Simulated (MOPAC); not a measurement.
# A workflow on C2H2ClGe (SMILES [C]#[C][GeH2][Cl])

Aim: a structure relaxation (doublet C2H2ClGe, PM7), then the energy (triplet C, PM7), then the energy (doublet Cl, PM7), then the energy (triplet Ge, PM7), then the energy (doublet H, PM7) of C2H2ClGe and its partners. 

Program for the calculation: MOPAC 23.2.5.

5 further runs of the same task are left out: 1 that didn't finish, 4 set aside as unsound or not needed.

## Step 1: Starting point

The species is C2H2ClGe (6 atoms), meant as a doublet with charge 0. As SMILES, `[C]#[C][GeH2][Cl]`. Geometry: a GFN2-xTB relaxation, a rough one for these elements and not checked as a minimum. The run starts from this shape.

Bond lengths: C1–C2 1.199 Å, C2–Ge3 1.922 Å, Ge3–Cl4 2.087 Å, Ge3–H5 1.512 Å, Ge3–H6 1.512 Å. Angles: C1–C2–Ge3 178.3°, C2–Ge3–Cl4 107.6°, C2–Ge3–H5 108.0°, C2–Ge3–H6 107.9°, Cl4–Ge3–H5 110.4°, Cl4–Ge3–H6 110.5°, H5–Ge3–H6 112.3°.

## Step 2: A structure relaxation at PM7 (run 1)

Contents of c2h2clge.mop:

```
RHF DOUBLET OPEN(1,1) GNORM=0.1 CHARGE=0 CYCLES=200 DISP PM7 AUX(PRECISION=9) THREADS=1
C2H2ClGe optimise
[C]#[C][GeH2][Cl]
C      0.674280 +1    -2.222060 +1     1.032440 +1
C      0.403130 +1    -1.146800 +1     0.577390 +1
Ge    -0.049300 +1     0.551730 +1    -0.199880 +1
Cl    -1.940050 +1     0.366850 +1    -1.063010 +1
H      0.984060 +1     0.871140 +1    -1.255910 +1
H     -0.072110 +1     1.579140 +1     0.908970 +1
```

On the command line:

```bash
mopac c2h2clge.mop
```

c2h2clge.out:

```text
MOPAC v23.2.5
PM7 CALCULATION RESULTS
[...]
 *  GNORM      - EXIT WHEN GRADIENT NORM DROPS BELOW 0.100
[...]
           Empirical Formula: C2 H2 Ge Cl  =     6 atoms
      MOLECULAR POINT GROUP   :   Cs
[...]
 CYCLE:     1 TIME:   0.023 TIME LEFT:  2.00D  GRAD.:    77.820 HEAT:  137.7173
[...]
 CYCLE:    32 TIME:   0.016 TIME LEFT:  2.00D  GRAD.:     0.038 HEAT:  129.1180
[...]
     SCF FIELD WAS ACHIEVED
[...]
     *    WARNING - An energy term is incorrect or missing!
     *    FINAL HEAT OF FORMATION     =    129.11795 KCAL/MOL
     *    SUM OF CONTRIBUTIONS TO HoF =    128.94655 KCAL/MOL
     *                     DIFFERENCE =      0.17140 KCAL/MOL
          TOTAL ENERGY            =       -622.22656 EV
          ELECTRONIC ENERGY       =      -1451.86853 EV
          CORE-CORE REPULSION     =        829.64197 EV
          COSMO AREA              =        127.62 SQUARE ANGSTROMS
          COSMO VOLUME            =        116.55 CUBIC ANGSTROMS
          GRADIENT NORM           =          0.03769          =       0.01539 PER ATOM
          IONIZATION POTENTIAL    =         11.110760 EV          STATE:   1 DOUBLET A"
          HOMO (SOMO) LUMO (EV)   =      -10.487 ( -6.924) -1.957
          NO. OF FILLED LEVELS    =         10
          AND NO. OF OPEN LEVELS  =          1
[...]
 DIPOLE           X         Y         Z       TOTAL
 POINT-CHG.     3.125     0.833     1.258     3.471
 HYBRID        -0.459     1.208    -0.612     1.430
 SUM            2.666     2.041     0.646     3.419
[...]
 * JOB ENDED NORMALLY *
[...]
```

It took 1.3 s on 1 thread of AMD EPYC 7R43 (Zen 3), shared host.

The path in brief:

```
step  energy from the first frame kept (eV)  largest force (eV/Å)
   0                                 0.0000                2.6867
   2                                -0.2930                2.8874
   4                                -0.3363                1.4179
   6                                -0.3519                0.5687
   8                                -0.3594                0.5447
  10                                -0.3679                0.1063
  12                                -0.3702                0.1069
  14                                -0.3711                0.1341
  16                                -0.3723                0.2029
  18                                -0.3726                0.0480
  20                                -0.3728                0.0300
  22                                -0.3729                0.0064
  24                                -0.3729                0.0118
  26                                -0.3729                0.0056
  28                                -0.3729                0.0041
  30                                -0.3729                0.0034
  31                                -0.3729                0.0010
```

After the run. Bond lengths: C1–C2 1.320 Å, C2–Ge3 1.791 Å, Ge3–Cl4 2.199 Å, Ge3–H5 1.507 Å, Ge3–H6 1.507 Å. Angles: C1–C2–Ge3 174.1°, C2–Ge3–Cl4 104.2°, C2–Ge3–H5 113.4°, C2–Ge3–H6 113.5°, Cl4–Ge3–H5 104.2°, Cl4–Ge3–H6 104.2°, H5–Ge3–H6 115.7°.

## Step 3: The C atom: a single-point energy at PM7 (run 2)

Contents of input.mop:

```
triplet 1scf charge=0 uhf disp pm7 aux(precision=6) t=10m threads=1
C, PM7

C      0.000000 +1     0.000000 +1     0.000000 +1
```

Run the same way, it converges to -4.25155 Eh (log not shown).

## Step 4: The Cl atom: a single-point energy at PM7 (run 3)

Contents of run.mop:

```
1SCF DISP UHF DOUBLET PM7 THREADS=1 AUX(PRECISION=6)
Cl

Cl     0.000000 1     0.000000 1     0.000000 1
```

Run the same way, it converges to -9.74776 Eh (log not shown).

## Step 5: The Ge atom: a single-point energy at PM7 (run 4)

Contents of run.mop:

```
PM7 1SCF DISP TRIPLET UHF AUX(PRECISION=6) T=10M THREADS=1
Ge

Ge 0.000000 1 0.000000 1 0.000000 1
```

Run the same way, it converges to -3.10861 Eh (log not shown).

## Step 6: The H atom: a single-point energy at PM7 (run 5)

Contents of h.mop:

```
PM7 DOUBLET DISP 1SCF AUX(PRECISION=6) THREADS=1
job H

H 0.000000 1 0.000000 1 0.000000 1
```

Run the same way, it converges to -0.40682 Eh (log not shown).

## Step 7: What came out

| quantity | value |
| --- | --- |
| run 1, PM7: total energy at the end | -22.86640 Eh |
| run 1, PM7: dipole moment | 3.42 D |
| run 1, PM7: dispersion energy | -1.17 kJ/mol |
| run 1, PM7: heat of formation | 129.1 kcal/mol |
| C atom: total energy | -4.25155 Eh |
| C atom: dipole moment | 0.00 D |
| C atom: HOMO energy (over α and β) | -8.22 eV |
| C atom: LUMO energy (over α and β) | 0.63 eV |
| C atom: heat of formation | 170.9 kcal/mol |
| C atom: ⟨S²⟩ | 2.000 |
| Cl atom: total energy | -9.74776 Eh |
| Cl atom: dipole moment | 0.00 D |
| Cl atom: HOMO energy (over α and β) | -11.61 eV |
| Cl atom: LUMO energy (over α and β) | -3.83 eV |
| Cl atom: heat of formation | 28.8 kcal/mol |
| Cl atom: ⟨S²⟩ | 0.750 |
| Ge atom: total energy | -3.10861 Eh |
| Ge atom: dipole moment | 0.00 D |
| Ge atom: HOMO energy (over α and β) | -6.33 eV |
| Ge atom: LUMO energy (over α and β) | -0.81 eV |
| Ge atom: heat of formation | 89.5 kcal/mol |
| Ge atom: ⟨S²⟩ | 2.000 |
| H atom: total energy | -0.40682 Eh |
| H atom: HOMO energy (over α and β) | -11.07 eV |
| H atom: heat of formation | 52.1 kcal/mol |
| H atom: ⟨S²⟩ | 0.750 |

In words: The optimisation (run 1, PM7) took 31 steps and changed the energy by -0.373 eV.
